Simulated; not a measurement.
**Si15Ge defect cell: relaxing cell and atoms and phonons**

The task, for Si15Ge defect cell: 2 runs in a chain (relaxing cell and atoms and phonons).

Computed with an electronic-structure code (DFT LDA, scalar-relativistic, plane waves, PAW, unless a step's input says otherwise).

**1. Starting point**

It takes space group F-43m (No. 216, cubic). Conventional cell: a = 10.860 Å, b = 10.860 Å, c = 10.860 Å, α = 90.00°, β = 90.00°, γ = 90.00°. Around Ge (site symmetry -43m) lie 4 Si at 2.35 Å. Si (site symmetry 2mm) has 4 Si at 2.35 Å as nearest neighbours. Si (site symmetry 3m) is surrounded by 1 Ge at 2.35 Å and 3 Si at 2.35 Å. Si (site symmetry 3m) has 4 Si at 2.35 Å as nearest neighbours. Si (site symmetry -43m) has 4 Si at 2.35 Å as nearest neighbours.

Coordinates:

```cif
data_structure
_symmetry_space_group_name_H-M 'F-43m'
_symmetry_Int_Tables_number 216
_cell_length_a 10.8600
_cell_length_b 10.8600
_cell_length_c 10.8600
_cell_angle_alpha 90.000
_cell_angle_beta 90.000
_cell_angle_gamma 90.000
_cell_volume 1280.82
loop_
_atom_site_label
_atom_site_type_symbol
_atom_site_symmetry_multiplicity
_atom_site_Wyckoff_symbol
_atom_site_fract_x
_atom_site_fract_y
_atom_site_fract_z
_atom_site_occupancy
Ge1 Ge 4 a 0.00000 0.00000 0.00000 1
Si1 Si 24 g 0.25000 0.00000 0.25000 1
Si2 Si 16 e 0.12500 0.37500 0.62500 1
Si3 Si 16 e 0.62500 0.12500 0.87500 1
Si4 Si 4 b 0.50000 0.00000 0.00000 1
```

**2. Relaxing cell and atoms: Si15Ge defect cell, no spin**

input.yaml reads:

```yaml
crystal:
  lattice:
    - [0.0, 5.43, 5.43]
    - [5.43, 0.0, 5.43]
    - [5.43, 5.43, 0.0]
  atoms:
    - { symbol: Ge, position: [0.0, 0.0, 0.0] }
    - { symbol: Si, position: [0.0, 0.0, 0.5] }
    - { symbol: Si, position: [0.0, 0.5, 0.0] }
    - { symbol: Si, position: [0.0, 0.5, 0.5] }
    - { symbol: Si, position: [0.125, 0.125, 0.125] }
    - { symbol: Si, position: [0.125, 0.125, 0.625] }
    - { symbol: Si, position: [0.125, 0.625, 0.125] }
    - { symbol: Si, position: [0.125, 0.625, 0.625] }
    - { symbol: Si, position: [0.5, 0.0, 0.0] }
    - { symbol: Si, position: [0.5, 0.0, 0.5] }
    - { symbol: Si, position: [0.5, 0.5, 0.0] }
    - { symbol: Si, position: [0.5, 0.5, 0.5] }
    - { symbol: Si, position: [0.625, 0.125, 0.125] }
    - { symbol: Si, position: [0.625, 0.125, 0.625] }
    - { symbol: Si, position: [0.625, 0.625, 0.125] }
    - { symbol: Si, position: [0.625, 0.625, 0.625] }
scf:
  occupations: { method: gaussian, width: 0.03 }
output:
  forces: true
  stress: false
hamiltonian:
  xc: lda
kpoints:
  mp_grid: { grid: [6, 6, 6] }
relax:
  f_tol: 0.002
  cell: { stress_tol: 0.03 }
```

On the command line:

```bash
> dft run input.yaml --threads 8 --pin off --max-ram 12288MiB --backend cpu --events-out ev --progress --plain --runs-dir out
```

Output:

```text
Warning: RAYON_NUM_THREADS=8 ignored (pool sized by the plan → 8); use --threads N
Engine: dft, x86_64-unknown-linux-gnu
Pseudopotentials: kind: paw
Pseudopotential: Ge, paw, valence charge 14, recommended cutoff 420 eV (normal), Ge.paw
Pseudopotential: Si, paw, valence charge 4, recommended cutoff 420 eV (normal), Si.paw
Functional definition: SPW92
  exchange = slater_x
  correlation = pw_c
Crystal: 16 atoms, lattice volume = 320.206 Å³
Basis set: ecut = 420 eV, 6231 PW (Γ)
Bands: 53, of which v1, the nominal top of the filled ones, is band 37 counted from 1 (36 counted from 0)
Symmetry: 24 space group operations
Space group: F-43m (ITA 216), of the structure as read, at distance tolerance 6.8e-5 Å
k-points: 16 of 216 (time reversal used)
Non-local potential: Ge, projectors of the file, l = 0: 2, l = 1: 2, l = 2: 3, l = 3: 1
Non-local potential: Si, projectors of the file, l = 0: 2, l = 1: 2, l = 2: 2
PAW form: soft (Blöchl's): semilocal exchange-correlation on the pseudo side does not see the compensation charge
PAW frozen core: Ge, regenerated for the run's functional, and the local potential with it (the file was generated under x = pbe(κ = 0.804, μ = 0.2195149727645171), c = pbe(β = 0.06672455060314922))
PAW frozen core: Si, regenerated for the run's functional, and the local potential with it (the file was generated under x = pbe(κ = 0.804, μ = 0.2195149727645171), c = pbe(β = 0.06672455060314922))
PAW one-centre angular grid: Ge, 590 points (default); XC on 64 Gauss nodes
PAW one-centre angular grid: Si, 110 points (default); XC on 64 Gauss nodes
Initial density: superposition of atomic densities (neutral atoms: chi_scale 0, normalization atom), corrected by the library's trained network
Initial wavefunctions: pseudopotential atomic-orbital guess
Functional: x = slater, c = lda
SCF iter   1: F=—  HF=-13345.396308 eV  |F-HF|=—  |Δ(HF+E_count)|=         —  Δρ=4.33e-3  dr2=3.81e-2  ethr=1.77e-3  ⟨swp⟩=7.5  Hψ=4168  notcnv=0  defer=13
preconditioner: auto → Resta (q_TF=auto, 2.137 Å⁻¹)  ε∞=5.4  [insulator: Δε(μ)=0.461 eV  Ē_g=7.898 eV  σ=0.030 eV  W_gap=1.00  n_scr=58 (ndim 8)  ℏωp=16.6 eV  f_vac=0.000  D(μ)=0.00/eV (n_scr^D=0)  ε∞_Penn≈5.4]
SCF iter   2: F=—  HF=-13345.389828 eV  |F-HF|=—  |Δ(HF+E_count)|=   6.48e-3  Δρ=2.46e-3  dr2=1.20e-2  ethr=5.14e-5  ⟨swp⟩=1.8  Hψ=1009  notcnv=0  defer=88
SCF iter   3: F=—  HF=-13345.387603 eV  |F-HF|=—  |Δ(HF+E_count)|=   2.23e-3  Δρ=4.25e-4  dr2=3.39e-4  ethr=1.63e-5  ⟨swp⟩=3.0  Hψ=1272  notcnv=0  defer=88
SCF iter   4: F=—  HF=-13345.387232 eV  |F-HF|=—  |Δ(HF+E_count)|=   3.71e-4  Δρ=1.67e-4  dr2=6.94e-5  ethr=4.58e-7  ⟨swp⟩=2.0  Hψ=1299  notcnv=0  defer=88
SCF iter   5: F=—  HF=-13345.387177 eV  |F-HF|=—  |Δ(HF+E_count)|=   5.50e-5  Δρ=6.28e-5  dr2=7.19e-6  ethr=9.38e-8  ⟨swp⟩=3.0  Hψ=1299  notcnv=0  defer=88
SCF iter   6: F=—  HF=-13345.387172 eV  |F-HF|=—  |Δ(HF+E_count)|=   5.01e-6  Δρ=1.66e-5  dr2=6.29e-7  ethr=9.72e-9  ⟨swp⟩=2.4  Hψ=1060  notcnv=0  defer=88
SCF iter   7: F=-13345.387172 eV  HF=-13345.387172 eV  |F-HF|=4.36e-8  |Δ(HF+E_count)|=   1.12e-7  Δρ=4.10e-6  dr2=2.43e-8  ethr=1.35e-10  ⟨swp⟩=4.1  Hψ=2690  notcnv=0
SCF 1 converged in 7 iterations: F = -13345.387172 eV  dr2 = 2.43e-8
relax step   1: F+E_penalty+E_count = -13345.38717213 eV  Δ(F+E_penalty+E_count) = +0.000e0 eV  max|allowed force component| = 2.243e-1 eV/Å  Δτ_max = 0.0000 Å  P = -0.845 GPa  Ω = 320.206 Å³  (7 SCF iters, dr2 threshold 1.00e-7 eV, accepted)
Crystal: 16 atoms, lattice volume = 317.883 Å³
Basis set: ecut = 420 eV, 6183 PW (Γ)
Initial density: handed on by an earlier stage of this run
Initial wavefunctions: those handed on with the density
iter 1 solved again at ethr=6.34e-6 eV; its pass at ethr=3.10e-3 eV (dr2=4.69e-3 eV) is discarded
SCF iter   1: F=—  HF=-13345.414889 eV  |F-HF|=—  |Δ(HF+E_count)|=         —  Δρ=1.05e-3  dr2=5.60e-3  ethr=6.34e-6  ⟨swp⟩=5.1  Hψ=3848  notcnv=0  defer=3
preconditioner: auto → Resta (q_TF=auto, 2.140 Å⁻¹)  ε∞=5.4  [insulator: Δε(μ)=0.397 eV  Ē_g=7.919 eV  σ=0.030 eV  W_gap=1.00  n_scr=58 (ndim 8)  ℏωp=16.7 eV  f_vac=0.000  D(μ)=0.00/eV (n_scr^D=0)  ε∞_Penn≈5.4]
SCF iter   2: F=—  HF=-13345.413683 eV  |F-HF|=—  |Δ(HF+E_count)|=   1.21e-3  Δρ=5.50e-4  dr2=1.26e-3  ethr=6.34e-6  ⟨swp⟩=2.4  Hψ=1082  notcnv=0  defer=1
SCF iter   3: F=—  HF=-13345.413286 eV  |F-HF|=—  |Δ(HF+E_count)|=   3.96e-4  Δρ=1.13e-4  dr2=6.88e-5  ethr=1.71e-6  ⟨swp⟩=2.5  Hψ=1250  notcnv=0  defer=1
SCF iter   4: F=—  HF=-13345.413273 eV  |F-HF|=—  |Δ(HF+E_count)|=   1.32e-5  Δρ=4.55e-5  dr2=6.82e-6  ethr=9.30e-8  ⟨swp⟩=2.1  Hψ=1448  notcnv=0  defer=1
SCF iter   5: F=-13345.413267 eV  HF=-13345.413268 eV  |F-HF|=1.56e-7  |Δ(HF+E_count)|=   5.66e-6  Δρ=1.54e-5  dr2=8.93e-7  ethr=2.16e-9  ⟨swp⟩=4.9  Hψ=2760  notcnv=0
SCF 2 converged in 5 iterations: F = -13345.413267 eV  dr2 = 8.93e-7
relax step   2: F+E_penalty+E_count = -13345.41326742 eV  Δ(F+E_penalty+E_count) = -2.610e-2 eV  max|allowed force component| = 3.705e-2 eV/Å  Δτ_max = 0.0227 Å  P = -0.175 GPa  Ω = 317.883 Å³  energy of the carried Pulay correction = +6.314e-4 eV  (5 SCF iters, dr2 threshold 1.60e-6 eV, accepted)
Crystal: 16 atoms, lattice volume = 317.318 Å³
iter 1 solved again at ethr=3.00e-7 eV; its pass at ethr=3.10e-3 eV (dr2=2.22e-4 eV) is discarded
SCF iter   1: F=—  HF=-13345.414140 eV  |F-HF|=—  |Δ(HF+E_count)|=         —  Δρ=1.98e-4  dr2=2.76e-4  ethr=3.00e-7  ⟨swp⟩=2.5  Hψ=3002  notcnv=0  defer=1
preconditioner: auto → Resta (q_TF=auto, 2.140 Å⁻¹)  ε∞=5.4  [insulator: Δε(μ)=0.388 eV  Ē_g=7.923 eV  σ=0.030 eV  W_gap=1.00  n_scr=58 (ndim 8)  ℏωp=16.7 eV  f_vac=0.000  D(μ)=0.00/eV (n_scr^D=0)  ε∞_Penn≈5.4]
SCF iter   2: F=—  HF=-13345.414089 eV  |F-HF|=—  |Δ(HF+E_count)|=   5.08e-5  Δρ=9.09e-5  dr2=3.90e-5  ethr=3.00e-7  ⟨swp⟩=2.2  Hψ=1099  notcnv=0  defer=1
SCF iter   3: F=—  HF=-13345.414036 eV  |F-HF|=—  |Δ(HF+E_count)|=   5.30e-5  Δρ=2.58e-5  dr2=3.18e-6  ethr=5.27e-8  ⟨swp⟩=2.8  Hψ=1391  notcnv=0  defer=1
SCF iter   4: F=—  HF=-13345.414035 eV  |F-HF|=—  |Δ(HF+E_count)|=   3.95e-7  Δρ=1.12e-5  dr2=3.69e-7  ethr=4.29e-9  ⟨swp⟩=2.1  Hψ=1447  notcnv=0  defer=1
SCF iter   5: F=-13345.414035 eV  HF=-13345.414035 eV  |F-HF|=5.30e-9  |Δ(HF+E_count)|=   3.48e-7  Δρ=3.15e-6  dr2=2.89e-8  ethr=1.16e-10  ⟨swp⟩=4.9  Hψ=2745  notcnv=0
SCF 3 converged in 5 iterations: F = -13345.414035 eV  dr2 = 2.89e-8
relax step   3: F+E_penalty+E_count = -13345.41403504 eV  Δ(F+E_penalty+E_count) = -7.676e-4 eV  max|allowed force component| = 1.454e-3 eV/Å  Δτ_max = 0.0023 Å  P = -0.005 GPa  Ω = 317.318 Å³  energy of the carried Pulay correction = +7.858e-4 eV  (5 SCF iters, dr2 threshold 8.58e-8 eV, accepted)
Initial wavefunctions: pseudopotential atomic-orbital guess (no wavefunctions were taken with the density)
iter 1 solved again at ethr=1.72e-7 eV; its pass at ethr=3.10e-3 eV (dr2=1.27e-4 eV) is discarded
SCF iter   1: F=—  HF=-13345.413331 eV  |F-HF|=—  |Δ(HF+E_count)|=         —  Δρ=8.25e-6  dr2=4.33e-8  ethr=1.72e-7  ⟨swp⟩=3.7  Hψ=6543  notcnv=0
eigensolver tolerance schedule: the retry pair's looser diagonalisation over-reported the residual by 2937.16 of it (diagonalisation noise at 0.19 of the residual, at the tolerance the schedule requests for it); recorded, not acted on — ethr = c·dr2/N_el stays at c = 1.0e-1
preconditioner: auto → Resta (q_TF=auto, 2.140 Å⁻¹)  ε∞=5.4  [insulator: Δε(μ)=0.387 eV  Ē_g=7.922 eV  σ=0.030 eV  W_gap=1.00  n_scr=58 (ndim 8)  ℏωp=16.7 eV  f_vac=0.000  D(μ)=0.00/eV (n_scr^D=0)  ε∞_Penn≈5.4]
SCF iter   2: F=—  HF=-13345.413296 eV  |F-HF|=—  |Δ(HF+E_count)|=   3.57e-5  Δρ=4.51e-6  dr2=1.68e-8  ethr=5.85e-11  ⟨swp⟩=2.8  Hψ=1518  notcnv=0
SCF iter   3: F=—  HF=-13345.413296 eV  |F-HF|=—  |Δ(HF+E_count)|=   2.20e-8  Δρ=1.34e-6  dr2=2.73e-9  ethr=2.28e-11  ⟨swp⟩=2.0  Hψ=928  notcnv=0
SCF iter   4: F=—  HF=-13345.413296 eV  |F-HF|=—  |Δ(HF+E_count)|=   1.58e-9  Δρ=3.10e-7  dr2=1.74e-10  ethr=3.70e-12  ⟨swp⟩=2.8  Hψ=1343  notcnv=0
SCF iter   5: F=-13345.413296 eV  HF=-13345.413296 eV  |F-HF|=1.82e-12  |Δ(HF+E_count)|=  1.22e-10  Δρ=5.52e-8  dr2=1.10e-11  ethr=1.00e-12  ⟨swp⟩=4.0  Hψ=2608  notcnv=0
SCF 4 converged in 5 iterations: F = -13345.413296 eV  dr2 = 1.10e-11
relax step   4: F+E_penalty+E_count = -13345.41329553 eV  Δ(F+E_penalty+E_count) = +7.395e-4 eV  max|allowed force component| = 1.462e-3 eV/Å  Δτ_max = 0.0000 Å  P = -0.008 GPa  Ω = 317.318 Å³  stress off target by 7.91e-3 GPa  SCF on the basis re-selected at this cell (its energy is not comparable with the rows above)  (5 SCF iters)
basis re-selected at this cell: Δ(F+E_penalty+E_count) = +7.395e-4 eV, ΔP = -0.003 GPa vs the last step (what re-selecting the basis moved, of the pressure what is left beyond the Pulay correction that the steps carried, after the strain that the cell walked since its last selection, with what the two solves' SCF thresholds leave and, on support functions, any second-order correction that the steps lacked; it is no measure of the basis error at this ecutwfc). This SCF's stress stands 7.91e-3 GPa from its target on what of the cell is left free (relax.cell.stress_tol is 3.00e-2 GPa) and its largest allowed force component is 1.46e-3 eV/Å (relax.f_tol is 2.00e-3 eV/Å): within both
SCF converged after 5 iterations
Free energy (F): -13345.413296 eV
Harris-Foulkes:  -13345.413296 eV  (|F-HF|=1.82e-12)
Internal energy: -13345.413296 eV  (E = F + TS)
E sigma→0 (E₀):  -13345.413296 eV
Fermi energy:    6.588525 eV
--- Per-component energies (eV) ---
  E_band       = -99.650533
  E_kinetic    = 723.420982
  E_local      = -3578.544803  (includes V_loc(G=0)·N_el)
  E_nonlocal   = 829.136547
  E_hartree    = 1531.548072
  E_xc         = -899.491965
  E_vxc        = -774.895470  (∫ρ·V_xc dr)
  E_paw        = -9234.569640  (= ΣΔE_a)
  E_vpaw       = -361.864183  (= ΣTr[D̂ρ^β])
  E_aug_tail   = 0.000318  (compensation charges beyond the density's cutoff)
  E_ewald      = -2720.086093
  E_core_change = 3.173287  (= ΣΔE_core)
  E_smearing   = -0.000000  (= −TS)
  E_closure    = 0.000000  (closes the sum)
  Σ components = -13345.413296   (vs F -13345.413296, Δ=0.00e0)
--- Forces (eV/Å), atoms counted from 1 ---
  atom   1  Ge     0.00000000    -0.00000000     0.00000000
  atom   2  Si     0.00000000    -0.00000000    -0.00037914
  atom   3  Si     0.00000000    -0.00037914    -0.00000000
  atom   4  Si     0.00037914    -0.00000000    -0.00000000
  atom   5  Si    -0.00107670    -0.00107670    -0.00107670
  atom   6  Si     0.00107670     0.00107670    -0.00107670
  atom   7  Si     0.00107670    -0.00107670     0.00107670
  atom   8  Si    -0.00146236     0.00146236     0.00146236
  atom   9  Si    -0.00037914    -0.00000000     0.00000000
  atom  10  Si     0.00000000     0.00037914     0.00000000
  atom  11  Si     0.00000000    -0.00000000     0.00037914
  atom  12  Si     0.00000000    -0.00000000    -0.00000000
  atom  13  Si    -0.00107670     0.00107670     0.00107670
  atom  14  Si     0.00146236    -0.00146236     0.00146236
  atom  15  Si     0.00146236     0.00146236    -0.00146236
  atom  16  Si    -0.00146236    -0.00146236    -0.00146236
  max |Σ_I F_I| component: 6.46e-17 eV/Å
--- Stress (GPa, compression-positive) ---
       -0.007912      -0.000000      -0.000000
       -0.000000      -0.007912       0.000000
       -0.000000       0.000000      -0.007912
  P = ⅓ Tr σ = -0.0079 GPa (-0.079 kbar)
--- Relaxed structure (3 steps of the walk, 3 accepted, 1 SCFs on fresh bases) ---
  F+E_penalty+E_count = -13345.41329553 eV   max|allowed force component| = 1.462e-3 eV/Å   (the final SCF, on the basis selected at the relaxed cell)
  cell:  # Å, volume = 317.3178 Å³
    - [-2.1400562538161475e-33, 5.413624798605075, 5.413624798605075]
    - [5.413624798605075, -4.3199201016392935e-33, 5.413624798605075]
    - [5.413624798605075, 5.413624798605075, 7.394658662739726e-33]
  atoms:
    - { symbol: Ge, position: [1.435120278957571e-20, 2.433464820841051e-20, 9.359480080159729e-22] }
    - { symbol: Si, position: [-7.450265553512101e-6, -7.450265553512101e-6, 0.5000074502655535] }
    - { symbol: Si, position: [-7.4502655535158e-6, 0.5000074502655535, -7.4502655535158e-6] }
    - { symbol: Si, position: [-7.4502655535158e-6, 0.5000074502655535, 0.5000074502655535] }
    - { symbol: Si, position: [0.12626667410134051, 0.12626667410134051, 0.12626667410134051] }
    - { symbol: Si, position: [0.12626667410134051, 0.12626667410134051, 0.6211999776959783] }
    - { symbol: Si, position: [0.12626667410134051, 0.6211999776959783, 0.12626667410134051] }
    - { symbol: Si, position: [0.12513564009676004, 0.6249547866344133, 0.6249547866344134] }
    - { symbol: Si, position: [0.5000074502655535, -7.4502655535158e-6, -7.4502655535158e-6] }
    - { symbol: Si, position: [0.5000074502655535, -7.4502655535158e-6, 0.5000074502655535] }
    - { symbol: Si, position: [0.5000074502655535, 0.5000074502655535, -7.450265553543556e-6] }
    - { symbol: Si, position: [0.49999999999999994, 0.49999999999999994, 0.49999999999999994] }
    - { symbol: Si, position: [0.6211999776959783, 0.12626667410134051, 0.12626667410134051] }
    - { symbol: Si, position: [0.6249547866344133, 0.12513564009676004, 0.6249547866344134] }
    - { symbol: Si, position: [0.6249547866344133, 0.6249547866344133, 0.12513564009676004] }
    - { symbol: Si, position: [0.6249547866344133, 0.6249547866344133, 0.6249547866344133] }
```

It took 5.7 s on 8 threads of Intel Xeon 6975P-C (Granite Rapids), shared host; peak memory 1.1 GiB.

The steps of the relaxation:

```csv
step,energy from step 1 (eV/cell),largest force component (eV/Å),pressure (GPa),volume (Å³)
1,0.0000,0.2243,-0.84,320.21
2,-0.0261,0.0371,-0.18,317.88
3,-0.0269,0.0015,0.00,317.32
4,-0.0261,0.0015,-0.01,317.32
```

Step 1 is the start. Step 4 repeats the geometry before it on a plane-wave basis chosen anew for that cell, so its energy need not be comparable with the rows above.

|  | before | after | change |
| --- | --- | --- | --- |
| a (Å) | 7.679 | 7.656 | -0.3 % |
| b (Å) | 7.679 | 7.656 | -0.3 % |
| c (Å) | 7.679 | 7.656 | -0.3 % |
| volume (Å³/atom) | 20.01 | 19.83 | -0.9 % |
| shortest distance (Å) | 2.351 | 2.336 | -0.6 % |
| space group (0.01 Å) | F-43m | F-43m | same |

The run keeps the 24 symmetry operations of the start, so it could not have lowered the symmetry.

[end of part 1 of 2]
